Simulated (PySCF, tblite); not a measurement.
# C₆H₆BrGaO: geometry, infrared bands and NMR shifts

What infrared bands and NMR shifts should C₆H₆BrGaO (`[Br][GaH]/[CH]=C\c1ccco1`) show?

Programs: tblite 0.8.0 and PySCF 2.14.0, with density-fitted response routines of our own. Each step states its level of theory. These are calculated values for one molecule in the gas phase, unless marked as measured. Atoms are numbered from 0 throughout.

## (1) Starting geometry

15 atoms, charge 0, multiplicity 1; geometry from: force field or distance geometry start.

Bonds of the start (Å): Br0–Ga1 2.17, Ga1–C2 2.02, C2–C3 1.31, C3–C4 1.45, C4–C5 1.39, C5–C6 1.40, C6–C7 1.38, C7–O8 1.33, O8–C4 1.33, Ga1–H9 1.68, C2–H10 1.10, C3–H11 1.09, C5–H12 1.09, C6–H13 1.08, C7–H14 1.10.

## (2) Geometry optimisation with GFN2-xTB

What the job is given:

```
{"job": {"kind": "relax", "xc": "GFN2-xTB", "basis": "xTB"}, "charge": 0, "multiplicity": 1}
Br    -2.420500     2.948500    -0.047300
Ga    -2.154800     1.007100     0.875200
C     -2.101000    -0.900000     0.219100
C     -0.977800    -1.384500    -0.243100
C      0.217400    -0.556400    -0.230000
C      1.472800    -0.931400    -0.679800
C      2.316000     0.173800    -0.504100
C      1.514300     1.155800     0.042600
O      0.276700     0.701800     0.188200
H     -1.168200     1.184500     2.226900
H     -3.027700    -1.491200     0.232700
H     -0.874500    -2.408600    -0.611000
H      1.774800    -1.897400    -1.077400
H      3.370100     0.221900    -0.742900
H      1.778000     2.184100     0.329000
```

Launch:

```console
$ OMP_NUM_THREADS=1 python probes_run.py task.json out
```

One launch serves the whole session: the jobs run in the order shown.

What it wrote:

```text
step      E/eV     max force
  0    -687.45655    2.808
  1    -687.71504    1.802
  2    -687.81765    1.284
  3    -687.88921    0.895
  4    -687.92441    0.807
  5    -687.96242    0.735
  6    -688.00977    0.501
  7    -688.02765    0.382
  8    -688.03852    0.328
  9    -688.04855    0.325
 10    -688.05677    0.363
 11    -688.06614    0.370
 12    -688.07455    0.292
 13    -688.08021    0.189
 14    -688.08411    0.153
 15    -688.08691    0.165
 16    -688.08915    0.173
 17    -688.09173    0.139
 18    -688.09403    0.107
 19    -688.09557    0.091
 20    -688.09645    0.078
 21    -688.09698    0.060
 22    -688.09750    0.062
 23    -688.09809    0.060
 24    -688.09873    0.076
 25    -688.09931    0.076
 26    -688.09974    0.050
 27    -688.10005    0.041
 28    -688.10033    0.049
 29    -688.10066    0.055
 30    -688.10106    0.050
 31    -688.10147    0.070
 32    -688.10185    0.069
 33    -688.10219    0.047
 34    -688.10247    0.041
 35    -688.10263    0.031
 36    -688.10273    0.024
 37    -688.10282    0.025
 38    -688.10296    0.036
 39    -688.10315    0.041
 40    -688.10336    0.035
 41    -688.10355    0.034
 42    -688.10372    0.035
 43    -688.10389    0.039
 44    -688.10408    0.044
 45    -688.10426    0.035
 46    -688.10445    0.033
 47    -688.10465    0.036
 48    -688.10481    0.030
 49    -688.10492    0.033
 50    -688.10501    0.028
 51    -688.10514    0.032
 52    -688.10536    0.047
 53    -688.10567    0.048
 54    -688.10594    0.034
 55    -688.10613    0.032
 56    -688.10627    0.039
 57    -688.10646    0.045
 58    -688.10670    0.041
 59    -688.10689    0.029
 60    -688.10701    0.027
 61    -688.10710    0.032
 62    -688.10722    0.042
 63    -688.10738    0.042
 64    -688.10751    0.025
 65    -688.10757    0.016
 66    -688.10760    0.012
 67    -688.10762    0.015
 68    -688.10766    0.018
 69    -688.10771    0.026
 70    -688.10778    0.034
 71    -688.10785    0.032
 72    -688.10793    0.023
 73    -688.10799    0.023
 74    -688.10803    0.016
 75    -688.10805    0.009
```

Hardware: 1 thread of Arm Neoverse V1, shared host.

Along the way: (not every step is listed)

```csv
step,energy from step 0 (eV),largest force (eV/Å)
0,0.0000,2.8079
1,-0.2585,1.8019
2,-0.3611,1.2841
3,-0.4327,0.8945
4,-0.4679,0.8070
5,-0.5059,0.7348
6,-0.5532,0.5010
7,-0.5711,0.3818
8,-0.5820,0.3277
14,-0.6276,0.1526
20,-0.6399,0.0781
26,-0.6432,0.0497
32,-0.6453,0.0695
38,-0.6464,0.0363
44,-0.6475,0.0441
50,-0.6485,0.0275
56,-0.6497,0.0387
62,-0.6507,0.0424
68,-0.6511,0.0181
70,-0.6512,0.0340
71,-0.6513,0.0324
72,-0.6514,0.0233
73,-0.6514,0.0234
74,-0.6515,0.0157
75,-0.6515,0.0093
```

Distances of close pairs at the start and the end, largest changes first:

```csv
bond,before (Å),after (Å),change (Å)
Ga1–O8,2.545,2.223,-0.322
Ga1–H9,1.683,1.553,-0.130
Br0–Ga1,2.166,2.285,+0.119
C4–O8,1.327,1.368,+0.040
C2–C3,1.308,1.342,+0.035
C7–O8,1.326,1.356,+0.029
C7–H14,1.100,1.074,-0.026
C6–C7,1.381,1.355,-0.025
```

The end geometry stands in the next job.

## (3) Vibrational analysis with GFN2-xTB

What the job is given:

```
{"job": {"kind": "ir", "xc": "GFN2-xTB", "basis": "xTB"}, "charge": 0, "multiplicity": 1}
Br    -2.391563     2.775595    -0.341904
Ga    -1.800537     1.015635     0.989653
C     -2.084873    -0.857205     0.304676
C     -0.991045    -1.394797    -0.257985
C      0.249871    -0.660623    -0.291096
C      1.496571    -0.942341    -0.772655
C      2.301096     0.195347    -0.509825
C      1.504774     1.098454     0.112566
O      0.254861     0.593287     0.254594
H     -1.402859     1.446359     2.427551
H     -2.999178    -1.441978     0.300535
H     -0.966080    -2.380179    -0.708983
H      1.807092    -1.845355    -1.256871
H      3.336006     0.315781    -0.756529
H      1.681450     2.090010     0.484359
```

What it wrote:

```text
mode    cm-1     km/mol
  1      34.5      2.54
  2      52.1      2.52
  3      99.7      2.87
  4     136.5     14.29
  5     185.0      2.64
  6     226.4     11.85
  7     294.4     20.51
  8     353.6     28.72
  9     400.0     69.79
 10     468.0     29.21
 11     546.0    265.90
 12     566.6     22.67
 13     571.7      5.91
 14     596.9     50.97
 15     711.4     15.45
 16     750.2     19.53
 17     759.2     46.54
 18     816.9     14.40
 19     845.5      1.48
 20     854.2      2.92
 21     922.6     32.73
 22     925.9      0.50
 23    1035.4     43.54
 24    1079.4     29.26
 25    1103.6      5.55
 26    1130.3      4.21
 27    1182.0     11.18
 28    1230.9     12.03
 29    1286.6     18.23
 30    1351.9      9.73
 31    1482.1     12.12
 32    1559.1      7.70
 33    1592.6      1.16
 34    1670.4    386.16
 35    3004.1     19.19
 36    3031.2     47.35
 37    3153.7      1.73
 38    3185.6      5.04
 39    3194.1      4.29
```

The strongest bands and the atoms that carry them (share of the mass-weighted mode):

```csv
cm⁻¹,km/mol,atoms
400,69.8,H9 87 %
546,265.9,H9 71 %
597,51.0,"C4 37 %, O8 16 %, C5 11 %, H10 10 %"
759,46.5,"H10 39 %, C4 20 %, C3 18 %, H11 16 %"
923,32.7,"O8 45 %, C5 19 %, H14 12 %"
1035,43.5,"H13 42 %, H12 30 %, O8 11 %"
1670,386.2,H9 97 %
3031,47.4,H11 86 %
```

## (4) Nuclear shieldings: PBE0/pcSseg-1

The job, as its differences from that of step 3:

```diff
@@ -1,2 +1,2 @@
-{"job": {"kind": "ir", "xc": "GFN2-xTB", "basis": "xTB"}, "charge": 0, "multiplicity": 1}
+{"job": {"kind": "nmr", "xc": "PBE0", "basis": "pcSseg-1"}, "charge": 0, "multiplicity": 1}
 Br    -2.391563     2.775595    -0.341904
```

With the program's defaults for keys left out, this is: GIAO PBE0/pcSseg-1 NMR shielding, non-relativistic, gas phase.

What it wrote:

```text
coarse grid: 65840 points
cycle   1  E = -4804.9634358750  dE = -1.391e-01  |g| = 1.237e+00  |ddm| = 4.056e+00
cycle   2  E = -4804.9012290641  dE =  6.221e-02  |g| = 1.267e+00  |ddm| = 1.323e+00
cycle   3  E = -4805.0771353807  dE = -1.759e-01  |g| = 2.202e-01  |ddm| = 8.831e-01
cycle   4  E = -4805.0830087013  dE = -5.873e-03  |g| = 7.430e-02  |ddm| = 1.930e-01
cycle   5  E = -4805.0841640115  dE = -1.155e-03  |g| = 2.603e-02  |ddm| = 8.392e-02
cycle   6  E = -4805.0843191426  dE = -1.551e-04  |g| = 4.341e-03  |ddm| = 2.267e-02
cycle   7  E = -4805.0843226253  dE = -3.483e-06  |g| = 1.446e-03  |ddm| = 5.042e-03
final grid: 137056 points
cycle   8  E = -4805.0843039362  dE =  6.691e-07  |g| = 2.240e-03  |ddm| = 3.605e-03
cycle   9  E = -4805.0843016109  dE =  2.325e-06  |g| = 3.736e-03  |ddm| = 5.077e-03
cycle  10  E = -4805.0843051527  dE = -3.542e-06  |g| = 4.283e-04  |ddm| = 3.339e-03
cycle  11  E = -4805.0843051900  dE = -3.731e-08  |g| = 3.741e-05  |ddm| = 3.159e-04
cycle  12  E = -4805.0843051903  dE = -3.492e-10  |g| = 1.477e-05  |ddm| = 5.470e-05
converged SCF energy = -4805.0843051903

GIAO shielding tensors (ppm)
atom      isotropic    diamagn.    paramagn.     s11        s22        s33       span
  0 Br    2630.443    3126.023    -495.580   2254.967   2779.804   2856.557    601.590
  1 Ga    1379.418    2635.619   -1256.201   1320.797   1372.965   1444.492    123.696
  2 C       34.057     261.433    -227.376    -83.895     23.776    162.291    246.185
  3 C       48.085     250.645    -202.560    -70.399     66.240    148.414    218.813
  4 C       22.505     255.728    -233.223    -52.950     34.497     85.969    138.918
  5 C       72.753     253.120    -180.367     -2.943     61.427    159.774    162.718
  6 C       65.354     257.806    -192.452    -24.269     62.197    158.135    182.404
  7 C       41.334     248.695    -207.361    -35.797     52.443    107.358    143.155
  8 O       75.201     404.766    -329.565    -13.284      7.646    231.241    244.525
  9 H       25.602      27.058      -1.456     19.275     20.362     37.170     17.895
 10 H       24.512      29.333      -4.822     22.510     24.072     26.954      4.444
 11 H       24.299      30.732      -6.432     21.443     23.479     27.976      6.532
 12 H       25.208      32.748      -7.540     22.467     25.721     27.437      4.970
 13 H       24.911      30.876      -5.965     22.840     25.123     26.771      3.931
 14 H       24.096      30.101      -6.005     20.082     24.290     27.917      7.835
```

Wall time 65 s (1 thread of Arm Neoverse V1, shared host); peak memory 1.1 GiB.

The references, computed at this level on geometries of the same kind, shield at (ppm): ¹H TMS 31.72, ¹³C TMS 186.9, ¹⁷O H2O 336.1, ⁷⁹Br HBr 2622. Their shielding less the atom's gives the shift. The references are single molecules in the gas phase, so shifts against H2O, NH3, PH3, H3PO4 or CFCl3 are not on the usual liquid scales and can be off by tens of ppm.

```csv
atoms,environment,σ (ppm),δ (ppm)
C4,substituted aromatic carbon next to the ring oxygen,22.5,164.4
C2,alkene CH,34.1,152.9
C7,aromatic CH next to the ring oxygen,41.3,145.6
C3,alkene CH,48.1,138.8
C6,aromatic CH,65.4,121.6
C5,aromatic CH,72.8,114.2
H14,hydrogen on an aromatic CH next to the ring oxygen,24.10,7.62
H11,hydrogen on an alkene CH,24.30,7.42
H10,hydrogen on an alkene CH,24.51,7.21
H13,hydrogen on an aromatic CH,24.91,6.81
H12,hydrogen on an aromatic CH,25.21,6.51
H9,"hydrogen on a Ga bonded to C, Br",25.60,6.11
Br0,bromine bonded to Ga,2630,-8
Ga1,"Ga bonded to C, Br, H",1379,–
O8,aromatic ring oxygen,75.2,260.9
```

Charges from the same density, by scheme (e):

```csv
atoms,Mulliken,IAO,Hirshfeld,ESP fit
Br0,-0.47,-0.29,-0.23,-0.29
Ga1,0.97,0.57,0.36,0.50
C2,-0.48,-0.41,-0.17,-0.30
C3,-0.02,-0.15,-0.06,-0.42
C4,0.21,0.16,0.06,0.34
C5,-0.12,-0.21,-0.07,-0.36
C6,-0.15,-0.20,-0.07,-0.10
C7,0.21,0.01,0.03,-0.27
O8,-0.55,-0.19,-0.01,0.05
```

Mayer bond orders: Br0–Ga1 0.85, Ga1–C2 0.72, C2–C3 1.77, C3–C4 1.10, C4–C5 1.52, C5–C6 1.27, C6–C7 1.64, C7–O8 0.98, O8–C4 0.90.

Ring of atoms C4, C5, C6, C7, O8: NICS(0) -10.3, NICS(1) -8.8, NICS(1)zz -21.0 ppm (means of both faces).

## (5) Summary of results

| quantity | value |
| --- | --- |
| strongest single infrared mode (GFN2-xTB) | 1670 cm⁻¹, 386 km/mol |
| zero-point energy (GFN2-xTB) | 60.6 kcal/mol |
| ¹³C shifts against TMS (PBE0/pcSseg-1) | 164.4, 152.9, 145.6, 138.8, 121.6, 114.2 ppm |
| ¹H shifts against TMS (PBE0/pcSseg-1) | 7.62, 7.42, 7.21, 6.81, 6.51, 6.11 ppm |
| ⁷⁹Br shifts against HBr (PBE0/pcSseg-1) | -8 ppm |
| ¹⁷O shifts against H2O (PBE0/pcSseg-1) | 260.9 ppm |
| shieldings of Ga (PBE0/pcSseg-1) | Ga1 1379.4 ppm |

**Reading.** Relaxing lowered the energy by 0.652 eV in 75 steps; the close pair that moved most is Ga1–O8, from 2.545 to 2.223 Å. No mode is imaginary among the 39: a minimum at this level. The strongest single mode, at 1670 cm⁻¹, moves mainly H9. Unscaled tight-binding wavenumbers are off by several per cent, some by more. Its intensities can rank the bands wrongly. At PBE0/pcSseg-1: Shielding is most anisotropic at Br0 (span 602 ppm, paramagnetic term -496 ppm). NICS(1)zz of -21 ppm above the planar ring from C4 marks a diatropic (aromatic) ring current. Spin-orbit coupling is left out, which matters for shieldings and couplings at and beside the heavy atoms.
